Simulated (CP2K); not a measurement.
# [CuP2H6]+ (SMILES [PH3]->[Cu+]<-[PH3]): IPEA1-xTB

What is the energy change on altering one bond length of [CuP2H6]+ at IPEA1-xTB? 

The results are computed with CP2K 2026.2.

5 further runs of the same task are left out: 5 set aside as unsound or not needed.

## (1) Starting point

The species is [CuP2H6]+ (9 atoms), meant as a singlet with charge +1. SMILES: `[PH3]->[Cu+]<-[PH3]`. Geometry: a GFN2-xTB relaxation, a rough one for these elements and not checked as a minimum.

Bond lengths: Cu1–P2 2.326 Å, Cu1–P6 2.326 Å, P2–H3 1.378 Å, P2–H4 1.378 Å, P2–H5 1.378 Å, P6–H7 1.378 Å, P6–H8 1.378 Å, P6–H9 1.378 Å. Some angles: P2–Cu1–P6 179.3°, Cu1–P2–H3 119.6°, Cu1–P2–H4 119.5°, Cu1–P2–H5 120.1°, Cu1–P6–H7 119.9°, Cu1–P6–H8 119.8°, Cu1–P6–H9 119.5°, H3–P2–H4 97.5°, H3–P2–H5 97.6°, H4–P2–H5 97.6°.

## (2) The energy at IPEA1-xTB

File gas.inp:

```
&global
 project gas
 run_type ENERGY
 print_level MEDIUM
&end
&force_eval
 method QUICKSTEP
 &dft
  charge 1
  multiplicity 1
  &qs
   method XTB
   eps_default 1.0E-10
   &xtb
    gfn_type TBLITE
    &tblite
     method IPEA1
    &end
    check_atomic_charges F
   &end
  &end
  &poisson
   periodic NONE
   poisson_solver ANALYTIC
  &end
  &scf
   scf_guess ATOMIC
   eps_scf 1.0E-06
   max_scf 150
   added_mos 8
   &diagonalization
    algorithm STANDARD
   &end
   &mixing
    method DIRECT_P_MIXING
    alpha 0.4
   &end
  &end
  &print
   &moments
    periodic F
    reference COM
    max_moment 1
   &end
   &mo ON
    energies T
    occupation_numbers T
    ndigits 6
    &each
     qs_scf 0
    &end
    add_last NUMERIC
   &end
   &hirshfeld OFF
   &end
  &end
 &end
 &subsys
  &cell
   abc [angstrom] 12.3 12.3 16
   periodic NONE
  &end
  &coord
   SCALED T
   Cu   0.50154431   0.50259350   0.49946250
   P    0.50097927   0.50038374   0.64484812
   H    0.56488740   0.42626992   0.68682438
   H    0.40522967   0.48033008   0.68687938
   H    0.53185813   0.59152033   0.68891125
   P    0.50116545   0.50281789   0.35411188
   H    0.59477033   0.52844715   0.31108875
   H    0.43166301   0.57104065   0.31153375
   H    0.47638008   0.40847967   0.31169375
  &end
 &end
&end
```

Launch:

```sh
OMP_NUM_THREADS=1 cp2k.psmp gas.inp > gas.out
```

Output, cut to the lines that bear on the results:

```text
CP2K| version string:                                       CP2K version 2026.2
[...]
 GLOBAL| Method name                                                        CP2K
[...]
 GLOBAL| Run type                                                         ENERGY
[...]
                             - Atoms:                                          9
[...]
                             - Spherical basis functions:                     39
[...]
 Number of electrons:                                                         26
[...]
  *** SCF run converged in    11 steps ***
[...]
  Fermi energy:                                                -0.41415680254608
[...]
 TB_DIPOLE| Moment [Debye]         -0.01400485      -0.02962596       0.00008594
 TB_DIPOLE| Derivative [a.u.]       0.00000000       0.00000000       0.00000000
[...]
 ENERGY| Total FORCE_EVAL ( QS ) energy [hartree]            -12.596190731609521
[...]
```

Wall time 1.1 s (1 thread of Intel Xeon Platinum 8488C (Sapphire Rapids), shared host); peak memory 0.19 GiB.

## (3) The distorted shape at the same level

File job.inp:

```
&GLOBAL
  PROJECT_NAME job
  RUN_TYPE ENERGY
  PRINT_LEVEL MEDIUM
&END GLOBAL
&FORCE_EVAL
  METHOD Quickstep
  &DFT
    CHARGE 1
    &QS
      METHOD XTB
      EPS_DEFAULT 1.0E-10
      &XTB
        GFN_TYPE TBLITE
        &TBLITE
          METHOD IPEA1
        &END TBLITE
        CHECK_ATOMIC_CHARGES F
      &END XTB
    &END QS
    &POISSON
      PERIODIC NONE
      POISSON_SOLVER ANALYTIC
    &END POISSON
    &SCF
      SCF_GUESS ATOMIC
      EPS_SCF 1.0E-06
      MAX_SCF 150
      ADDED_MOS 8
      &DIAGONALIZATION
        ALGORITHM STANDARD
      &END DIAGONALIZATION
      &MIXING
        METHOD DIRECT_P_MIXING
        ALPHA 0.4
      &END MIXING
    &END SCF
    &PRINT
      &MOMENTS
        PERIODIC F
        REFERENCE COM
        MAX_MOMENT 1
      &END MOMENTS
      &MO ON
        ENERGIES T
        OCCUPATION_NUMBERS T
        NDIGITS 6
        &EACH
          QS_SCF 0
        &END EACH
        ADD_LAST NUMERIC
      &END MO
      &HIRSHFELD OFF
      &END HIRSHFELD
    &END PRINT
  &END DFT
  &SUBSYS
    &CELL
      ABC 12.6 12.3 16.2
      PERIODIC NONE
    &END CELL
    &COORD
      SCALED T
      Cu   0.49236889   0.50259350   0.50371880
      P    0.49181730   0.50038374   0.64730954
      H    0.55420381   0.42626992   0.68876756
      H    0.39834746   0.48033008   0.68882188
      H    0.52196095   0.59152033   0.69082867
      P    0.49199905   0.50281789   0.36016262
      H    0.60165254   0.53357358   0.30917133
      H    0.42415143   0.57104065   0.31811015
      H    0.46780381   0.40847967   0.31826818
    &END COORD
  &END SUBSYS
&END FORCE_EVAL
```

Launch:

```sh
OMP_NUM_THREADS=1 cp2k.psmp job.inp > job.out
```

Output, cut to the lines that bear on the results:

```text
CP2K| version string:                                       CP2K version 2026.2
[...]
 GLOBAL| Method name                                                        CP2K
[...]
 GLOBAL| Run type                                                         ENERGY
[...]
                             - Atoms:                                          9
[...]
                             - Spherical basis functions:                     39
[...]
 Number of electrons:                                                         26
[...]
  *** SCF run converged in    12 steps ***
[...]
  Fermi energy:                                                -0.42696998582942
[...]
 TB_DIPOLE| Moment [Debye]          0.07228658      -0.00588541      -0.00316506
 TB_DIPOLE| Derivative [a.u.]       0.00000000       0.00000000       0.00000000
[...]
 ENERGY| Total FORCE_EVAL ( QS ) energy [hartree]            -12.569431499582887
[...]
```

Wall time 1.1 s (1 thread of Intel Xeon Platinum 8488C (Sapphire Rapids), shared host); peak memory 0.19 GiB.

## (4) Summary of results

At IPEA1-xTB:

```
                                                         quantity         value
                                        first shape: total energy  -12.59619 Eh
                                         first shape: HOMO energy     -14.17 eV
                                         first shape: LUMO energy     -10.36 eV
                                       first shape: HOMO–LUMO gap       3.82 eV
                                    distorted shape: total energy  -12.56943 Eh
                                     distorted shape: HOMO energy     -14.16 eV
                                     distorted shape: LUMO energy     -10.72 eV
                                   distorted shape: HOMO–LUMO gap       3.44 eV
energy change with the P6–H7 bond stretched from 1.378 to 1.654 Å      0.728 eV
```

What this shows: With the P6–H7 bond stretched from 1.378 to 1.654 Å the energy rises by 0.73 eV (16.8 kcal/mol). The first shape isn't relaxed at this level, so the change isn't measured from a minimum.
